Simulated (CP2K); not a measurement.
**CH6GaO− ([Ga(OMe)H3]-) at PM3**

What is the energy difference between two shapes of CH6GaO− ([Ga(OMe)H3]-) at PM3? The job is set up through an ASE script.

The calculation is run with CP2K 2026.2.

## (1) The molecule

CH6GaO− has 9 atoms, charge -1, and is taken as a singlet. SMILES: `[H][Ga-]([H])([H])[O]C`. The shape comes from GFN2-xTB, which is rough for such elements, and wasn't checked as a minimum.

Bond lengths: Ga1–O2 1.727 Å, O2–C3 1.410 Å, C3–H4 1.094 Å, C3–H5 1.093 Å, C3–H6 1.094 Å, Ga1–H7 1.583 Å, Ga1–H8 1.580 Å, Ga1–H9 1.583 Å. Some angles: Ga1–O2–C3 179.2°, O2–Ga1–H7 109.6°, O2–Ga1–H8 109.3°, O2–Ga1–H9 109.5°, O2–C3–H4 109.9°, O2–C3–H5 109.8°, O2–C3–H6 109.8°, H7–Ga1–H8 109.8°, H7–Ga1–H9 109.4°, H8–Ga1–H9 109.2°.

## (2) Energy and forces at PM3

molecule.xyz reads:

```xyz
9

Ga    -0.363320     0.582600    -1.371720
O      0.053490    -0.063310     0.174480
C      0.382900    -0.606050     1.433810
H     -0.032270    -1.613690     1.524840
H     -0.029430     0.022240     2.227480
H      1.470350    -0.656170     1.543570
H      0.953900     0.867800    -2.201140
H     -1.173230     1.924500    -1.175850
H     -1.262390    -0.457930    -2.155480
```

run.py reads:

```python
import numpy as np
from ase.io import read
from ase.calculators.cp2k import CP2K

atoms = read("molecule.xyz")
atoms.set_cell([10.7, 11.5, 12.4])
atoms.center()
template = """
&FORCE_EVAL
    METHOD Quickstep
    &DFT
        CHARGE -1
        MULTIPLICITY 1
        &QS
            METHOD PM3
            EPS_DEFAULT 1.0E-10
            &SE
                &COULOMB
                    CUTOFF [angstrom] 50
                    RC_RANGE [angstrom] 0
                &END COULOMB
                &EXCHANGE
                    CUTOFF [angstrom] 50
                    RC_RANGE [angstrom] 0
                &END EXCHANGE
            &END SE
        &END QS
        # isolated system
        &POISSON
            PERIODIC NONE
            POISSON_SOLVER ANALYTIC
        &END POISSON
        # self-consistent field
        &SCF
            SCF_GUESS ATOMIC
            EPS_SCF 1.0E-06
            MAX_SCF 50
            &OT ON
                MINIMIZER DIIS
                PRECONDITIONER FULL_SINGLE_INVERSE
            &END OT
            &OUTER_SCF
                EPS_SCF 1.0E-06
                MAX_SCF 5
            &END OUTER_SCF
        &END SCF
        # extra output
        &PRINT
            &MOMENTS
                PERIODIC F
                REFERENCE COM
                MAX_MOMENT 1
            &END MOMENTS
            &MO_CUBES
                NLUMO 3
                NHOMO -1
                WRITE_CUBE F
            &END MO_CUBES
            &HIRSHFELD OFF
            &END HIRSHFELD
        &END PRINT
    &END DFT
    # structure
    &SUBSYS
    &END SUBSYS
&END FORCE_EVAL
"""
cp2k = CP2K(command="cp2k.psmp -s", label="run", inp=template, basis_set=None, basis_set_file=None, potential_file=None, pseudo_potential=None, xc=None, cutoff=None, max_scf=None, charge=None, uks=False,
            force_eval_method=None, print_level="LOW", poisson_solver=None, stress_tensor=False)
atoms.calc = cp2k
print("E / eV:", round(atoms.get_potential_energy(), 6))
forces = atoms.get_forces()
print(np.array2string(forces, precision=5, suppress_small=True))
print("largest force / (eV/A): %.4f" % np.linalg.norm(forces, axis=1).max())
```

Started as:

```console
$ OMP_NUM_THREADS=1 python run.py
```

Log:

```text
E / eV: -564.283319
[[-0.7305   1.04524 -2.76024]
 [ 1.78785 -2.69916  6.60393]
 [-0.90222  1.40897 -3.46353]
 [-0.07846 -0.25235  0.06903]
 [-0.09203  0.15257  0.23034]
 [ 0.24768 -0.02246  0.05908]
 [ 0.58668  0.14542 -0.39915]
 [-0.39843  0.67562  0.0683 ]
 [-0.42055 -0.45385 -0.40776]]
largest force / (eV/A): 7.3548
```

run.out:

```text
CP2K| version string:                                       CP2K version 2026.2
 CP2K| Input file name                                                   run.inp

 GLOBAL| Basis set file name                                           BASIS_SET
 GLOBAL| Potential file name                                           POTENTIAL
 GLOBAL| Coordinate file name                                      __STD_INPUT__
 GLOBAL| Method name                                                        CP2K
 GLOBAL| Project name                                                        run
 GLOBAL| Run type                                                   ENERGY_FORCE
 GLOBAL| FFT library                                                       FFTW3
 GLOBAL| Diagonalization library                                       ScaLAPACK
 GLOBAL| Global print level                                                  LOW
 GLOBAL| Total number of message passing processes                             1
 GLOBAL| Number of threads for this process                                    1
 GLOBAL| CPU model name                          Intel(R) Xeon(R) Platinum 8488C

 GENERATE|  Preliminary Number of Bonds generated:                             0
 GENERATE|  Achieved consistency in connectivity generation.

 *** WARNING in qs_kind_types.F:2264 :: Information provided in the input ***
 *** file regarding BASIS for KIND <Ga> will be ignored!                  ***

 *** WARNING in qs_kind_types.F:2264 :: Information provided in the input ***
 *** file regarding BASIS for KIND <O> will be ignored!                   ***

 *** WARNING in qs_kind_types.F:2264 :: Information provided in the input ***
 *** file regarding BASIS for KIND <C> will be ignored!                   ***

 *** WARNING in qs_kind_types.F:2264 :: Information provided in the input ***
 *** file regarding BASIS for KIND <H> will be ignored!                   ***

[... 67 lines left out ...]
  Step     Update method      Time    Convergence         Total energy    Change
[... 14 lines left out ...]
  Total energy [eV]:                                         -564.13833818406306
[... 2 lines left out ...]
  Heat of formation [kcal/mol]:                               -32.58224011981292
[... 1 line left out ...]
  outer SCF iter =    1 RMS gradient =   0.99E-03 energy =        -20.7317033620
[... 13 lines left out ...]
  Step     Update method      Time    Convergence         Total energy    Change
[... 7 lines left out ...]
  *** SCF run converged in    39 steps ***
[... 6 lines left out ...]
  Total energy [eV]:                                         -564.28331941436295
[... 2 lines left out ...]
  Heat of formation [kcal/mol]:                               -35.92558698076457
[... 1 line left out ...]
  outer SCF iter =    2 RMS gradient =   0.98E-06 energy =        -20.7370313244
  outer SCF loop converged in   2 iterations or   89 steps

 SE_DIPOLE| Dipole type                                             non-periodic
 SE_DIPOLE| Moment [a.u.]           0.10499272      -0.14434090       0.36894578
 SE_DIPOLE| Moment [Debye]          0.26686486      -0.36687795       0.93776655
 SE_DIPOLE| Derivative [a.u.]       0.00000000       0.00000000       0.00000000

 *** WARNING in qs_scf_post_se.F:140 :: Printing of MO cube files not ***
 *** implemented for Semi-Empirical method.                           ***

 ENERGY| Total FORCE_EVAL ( QS ) energy [hartree]            -20.737031324479581

 -------------------------------------------------------------------------------
 -                                                                             -
 -                                T I M I N G                                  -
 -                                                                             -
 -------------------------------------------------------------------------------
 SUBROUTINE                       CALLS  ASD         SELF TIME        TOTAL TIME
                                MAXIMUM       AVERAGE  MAXIMUM  AVERAGE  MAXIMUM
 CP2K                                 1  1.0    0.129    0.129    0.926    0.926
 qs_forces                            1  2.0    0.000    0.000    0.785    0.785
 qs_energies                          1  3.0    0.000    0.000    0.783    0.783
 scf_env_do_scf                       1  4.0    0.000    0.000    0.780    0.780
 scf_env_do_scf_inner_loop           89  5.0    0.007    0.007    0.769    0.769
 qs_scf_new_mos                      89  6.0    0.001    0.001    0.690    0.690
 qs_scf_loop_do_ot                   89  7.0    0.001    0.001    0.689    0.689
 ot_scf_mini                         89  8.0    0.001    0.001    0.658    0.658
 dbcsr_multiply_generic            1911 11.2    0.034    0.034    0.580    0.580
 ot_mini                             89  9.0    0.001    0.001    0.430    0.430
 qs_ot_get_derivative                89 10.0    0.001    0.001    0.365    0.365
 make_m2s                          3822 12.2    0.019    0.019    0.286    0.286
 qs_ot_get_derivative_diag           78 11.0    0.001    0.001    0.244    0.244
 make_images                       3822 13.2    0.040    0.040    0.176    0.176
 qs_ot_get_p                         91  9.0    0.000    0.000    0.174    0.174
 -------------------------------------------------------------------------------

 -------------------------------------------------------------------------------
```

Wall time 2.6 s (1 thread of Intel Xeon Platinum 8488C (Sapphire Rapids), shared host); peak memory 0.18 GiB.

## (3) The distorted shape at the same level

molecule.xyz reads:

```xyz
9

Ga    -0.366041     0.641258    -1.403511
O     -0.083411     0.021231     0.117057
C      0.454213    -0.492730     1.418301
H      0.020596    -1.695875     1.525269
H      0.010894     0.074828     2.222496
H      1.441863    -0.654447     1.609778
H      0.958392     0.908048    -2.173419
H     -1.223850     1.868929    -1.063326
H     -1.389272    -0.359346    -2.026638
```

job.py reads:

```python
import numpy as np
from ase.io import read
from ase.calculators.cp2k import CP2K

atoms = read("molecule.xyz")
atoms.set_cell([10.8, 11.6, 12.4])
atoms.center()
template = """
&FORCE_EVAL
   METHOD Quickstep
   &DFT
      CHARGE -1
      ! Quickstep
      &QS
         METHOD PM3
         EPS_DEFAULT 1.0E-10
         &SE
            &COULOMB
               CUTOFF [angstrom] 50
               RC_RANGE [angstrom] 0
            &END COULOMB
            &EXCHANGE
               CUTOFF [angstrom] 50
               RC_RANGE [angstrom] 0
            &END EXCHANGE
         &END SE
      &END QS
      &POISSON
         PERIODIC NONE
         POISSON_SOLVER ANALYTIC
      &END POISSON
      ! SCF settings
      &SCF
         SCF_GUESS ATOMIC
         EPS_SCF 1.0E-06
         MAX_SCF 50
         &OT
            MINIMIZER DIIS
            PRECONDITIONER FULL_SINGLE_INVERSE
         &END OT
         &OUTER_SCF
            EPS_SCF 1.0E-06
            MAX_SCF 5
         &END OUTER_SCF
      &END SCF
      &PRINT
         &MOMENTS
            PERIODIC F
            REFERENCE COM
            MAX_MOMENT 1
         &END MOMENTS
         &MO_CUBES
            NLUMO 3
            NHOMO -1
            WRITE_CUBE F
         &END MO_CUBES
         &HIRSHFELD OFF
         &END HIRSHFELD
      &END PRINT
   &END DFT
   &SUBSYS
   &END SUBSYS
&END FORCE_EVAL
"""
calc = CP2K(command="cp2k.psmp -s", label="job", inp=template, basis_set=None, basis_set_file=None, potential_file=None, pseudo_potential=None, xc=None, cutoff=None, max_scf=None, charge=None, uks=False,
            force_eval_method=None, print_level="LOW", poisson_solver=None, stress_tensor=False)
atoms.calc = calc
print("E / eV:", round(atoms.get_potential_energy(), 6))
forces = atoms.get_forces()
print(np.array2string(forces, precision=5, suppress_small=True))
print("largest force / (eV/A): %.4f" % np.linalg.norm(forces, axis=1).max())
```

Started as:

```console
$ OMP_NUM_THREADS=1 python job.py
```

Log:

```text
E / eV: -562.944351
[[ 0.12632  2.29265 -6.61638]
 [ 2.31152 -5.12307 12.69223]
 [-5.20664 -1.73243 -4.69145]
 [ 0.80128  3.00068 -0.34643]
 [-0.3526   0.49421  0.25862]
 [ 3.03694  0.07077 -0.10966]
 [ 0.50578  0.31964 -0.8748 ]
 [-0.76256  1.12886  0.08951]
 [-0.46003 -0.4513  -0.40166]]
largest force / (eV/A): 13.8810
```

job.out:

```text
CP2K| version string:                                       CP2K version 2026.2
 CP2K| Input file name                                                   job.inp

 GLOBAL| Basis set file name                                           BASIS_SET
 GLOBAL| Potential file name                                           POTENTIAL
 GLOBAL| Coordinate file name                                      __STD_INPUT__
 GLOBAL| Method name                                                        CP2K
 GLOBAL| Project name                                                        job
 GLOBAL| Run type                                                   ENERGY_FORCE
 GLOBAL| FFT library                                                       FFTW3
 GLOBAL| Diagonalization library                                       ScaLAPACK
 GLOBAL| Global print level                                                  LOW
 GLOBAL| Total number of message passing processes                             1
 GLOBAL| Number of threads for this process                                    1
 GLOBAL| CPU model name                          Intel(R) Xeon(R) Platinum 8488C

 GENERATE|  Preliminary Number of Bonds generated:                             0
 GENERATE|  Achieved consistency in connectivity generation.

 *** WARNING in qs_kind_types.F:2264 :: Information provided in the input ***
 *** file regarding BASIS for KIND <Ga> will be ignored!                  ***

 *** WARNING in qs_kind_types.F:2264 :: Information provided in the input ***
 *** file regarding BASIS for KIND <O> will be ignored!                   ***

 *** WARNING in qs_kind_types.F:2264 :: Information provided in the input ***
 *** file regarding BASIS for KIND <C> will be ignored!                   ***

 *** WARNING in qs_kind_types.F:2264 :: Information provided in the input ***
 *** file regarding BASIS for KIND <H> will be ignored!                   ***

[... 67 lines left out ...]
  Step     Update method      Time    Convergence         Total energy    Change
[... 14 lines left out ...]
  Total energy [eV]:                                         -562.93770769787920
[... 2 lines left out ...]
  Heat of formation [kcal/mol]:                                -4.89504117108280
[... 1 line left out ...]
  outer SCF iter =    1 RMS gradient =   0.40E-03 energy =        -20.6875810016
[... 13 lines left out ...]
  Step     Update method      Time    Convergence         Total energy    Change
[... 7 lines left out ...]
  *** SCF run converged in    28 steps ***
[... 6 lines left out ...]
  Total energy [eV]:                                         -562.94435146641251
[... 2 lines left out ...]
  Heat of formation [kcal/mol]:                                -5.04825012526667
[... 1 line left out ...]
  outer SCF iter =    2 RMS gradient =   0.65E-06 energy =        -20.6878251556
  outer SCF loop converged in   2 iterations or   78 steps

 SE_DIPOLE| Dipole type                                             non-periodic
 SE_DIPOLE| Moment [a.u.]          -0.25138949       0.03374387      -0.34459629
 SE_DIPOLE| Moment [Debye]         -0.63896828       0.08576836      -0.87587633
 SE_DIPOLE| Derivative [a.u.]       0.00000000       0.00000000       0.00000000

 *** WARNING in qs_scf_post_se.F:140 :: Printing of MO cube files not ***
 *** implemented for Semi-Empirical method.                           ***

 ENERGY| Total FORCE_EVAL ( QS ) energy [hartree]            -20.687825155620281

 -------------------------------------------------------------------------------
 -                                                                             -
 -                                T I M I N G                                  -
 -                                                                             -
 -------------------------------------------------------------------------------
 SUBROUTINE                       CALLS  ASD         SELF TIME        TOTAL TIME
                                MAXIMUM       AVERAGE  MAXIMUM  AVERAGE  MAXIMUM
 CP2K                                 1  1.0    0.058    0.058    0.729    0.729
 qs_forces                            1  2.0    0.000    0.000    0.658    0.658
 qs_energies                          1  3.0    0.000    0.000    0.656    0.656
 scf_env_do_scf                       1  4.0    0.000    0.000    0.653    0.653
 scf_env_do_scf_inner_loop           78  5.0    0.005    0.005    0.642    0.642
 qs_scf_new_mos                      78  6.0    0.001    0.001    0.582    0.582
 qs_scf_loop_do_ot                   78  7.0    0.000    0.000    0.581    0.581
 ot_scf_mini                         78  8.0    0.001    0.001    0.555    0.555
 dbcsr_multiply_generic            1706 11.2    0.029    0.029    0.499    0.499
 ot_mini                             78  9.0    0.000    0.000    0.374    0.374
 qs_ot_get_derivative                78 10.0    0.000    0.000    0.320    0.320
 make_m2s                          3412 12.2    0.017    0.017    0.247    0.247
 make_images                       3412 13.2    0.034    0.034    0.153    0.153
 qs_ot_get_derivative_diag           49 11.0    0.001    0.001    0.151    0.151
 qs_ot_get_p                         80  8.9    0.000    0.000    0.134    0.134
 -------------------------------------------------------------------------------

 -------------------------------------------------------------------------------
```

Wall time 2.3 s (1 thread of Intel Xeon Platinum 8488C (Sapphire Rapids), shared host); peak memory 0.19 GiB.

## (4) Outcome

Level: PM3.

| quantity | value |
| --- | --- |
| first shape: total energy | -20.73703 Eh |
| first shape: heat of formation | -35.9 kcal/mol |
| distorted shape: total energy | -20.68783 Eh |
| distorted shape: heat of formation | -5.0 kcal/mol |
| energy change with the atoms displaced | 1.339 eV |

In words: With the atoms displaced the energy rises by 1.34 eV (31 kcal/mol). The first shape isn't relaxed at this level, so the change isn't measured from a minimum.
